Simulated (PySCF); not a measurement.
# GeH4 (germane): HF/STO-3G (sfX2C, density fitting, C-PCM water, max memory mb 1860)

We compute a single-point energy of GeH4 (germane). 

The calculation is run with PySCF 2.14.0.

### 1 Starting point

GeH4: 5 atoms, total charge 0, spin state singlet. As SMILES, `[GeH4]`. The coordinates come from a PBE0-D4/def2-TZVP relaxation.

Bond lengths: Ge1–H2 1.534 Å, Ge1–H3 1.534 Å, Ge1–H4 1.534 Å, Ge1–H5 1.534 Å. Angles: H2–Ge1–H3 109.5°, H2–Ge1–H4 109.5°, H2–Ge1–H5 109.5°, H3–Ge1–H4 109.5°, H3–Ge1–H5 109.5°, H4–Ge1–H5 109.5°.

### 2 The energy at HF/STO-3G (sfX2C, density fitting, C-PCM water, max memory mb 1860)

File input.py:

```python
from pyscf import gto, solvent

molecule = gto.M(
    atom='''
Ge     0.000189     0.000189     0.000000
H      2.169595    -1.429200     1.286148
H     -2.340993    -0.056692     1.708690
H     -0.622098    -1.264416    -2.533367
H      0.793307     2.750307    -0.461282
''',
    verbose=4,
    unit='bohr',
    basis='sto-3g',
    spin=0,
    charge=0,
    max_memory=1860,
)

myscf = molecule.RHF()
myscf = myscf.sfx2c1e()
myscf = myscf.density_fit()
myscf = myscf.PCM()
myscf.with_solvent.method = 'C-PCM'
myscf.with_solvent.eps = 78.3553  # water
myscf.kernel()

e_tot = myscf.e_tot
print(f'total energy: {e_tot:.8f} hartree')
myscf.analyze()
```

The run is started by

```bash
$ OMP_NUM_THREADS=1 python input.py
```

Standard output:

```text
PySCF version 2.14.0

[... 62 lines left out ...]
Solvent Energy = -0.000181897015021886
[... 19 lines left out ...]
Solvent Energy = -0.000178002716225247
[... 6 lines left out ...]
One-electron Energy =                -2991.100881404569009
[... 6 lines left out ...]
MO #2   energy= -52.353054582719   occ= 2
[... 4 lines left out ...]
MO #7   energy= -4.57228579675103  occ= 2
[... 4 lines left out ...]
MO #12  energy= -0.65604996450606  occ= 2
[... 4 lines left out ...]
MO #17  energy= -0.411725612171825 occ= 2
[... 4 lines left out ...]
MO #22  energy= 0.516185689102039  occ= 0
[... 30 lines left out ...]
Dipole moment(X, Y, Z, Debye):  0.00063,  0.00052, -0.00005
```

It took 1.5 s on 1 thread of Intel Xeon 6975P-C (Granite Rapids), shared host; peak memory 0.18 GiB.

### 3 Outcome

Level: HF/STO-3G (sfX2C, density fitting, C-PCM water, max memory mb 1860).

| quantity | value |
| --- | --- |
| total energy | -2070.87630 Eh |
| dipole moment | 0.00 D |
| HOMO energy | -11.20 eV |
| LUMO energy | 13.83 eV |
| HOMO–LUMO gap | 25.03 eV |
| solvent term in the energy | -0.5 kJ/mol |

What this shows: Mulliken charges run from -0.12 on H2 to +0.48 on Ge1. The basis was contracted for non-relativistic atoms, which limits what the relativistic Hamiltonian can do in the core.
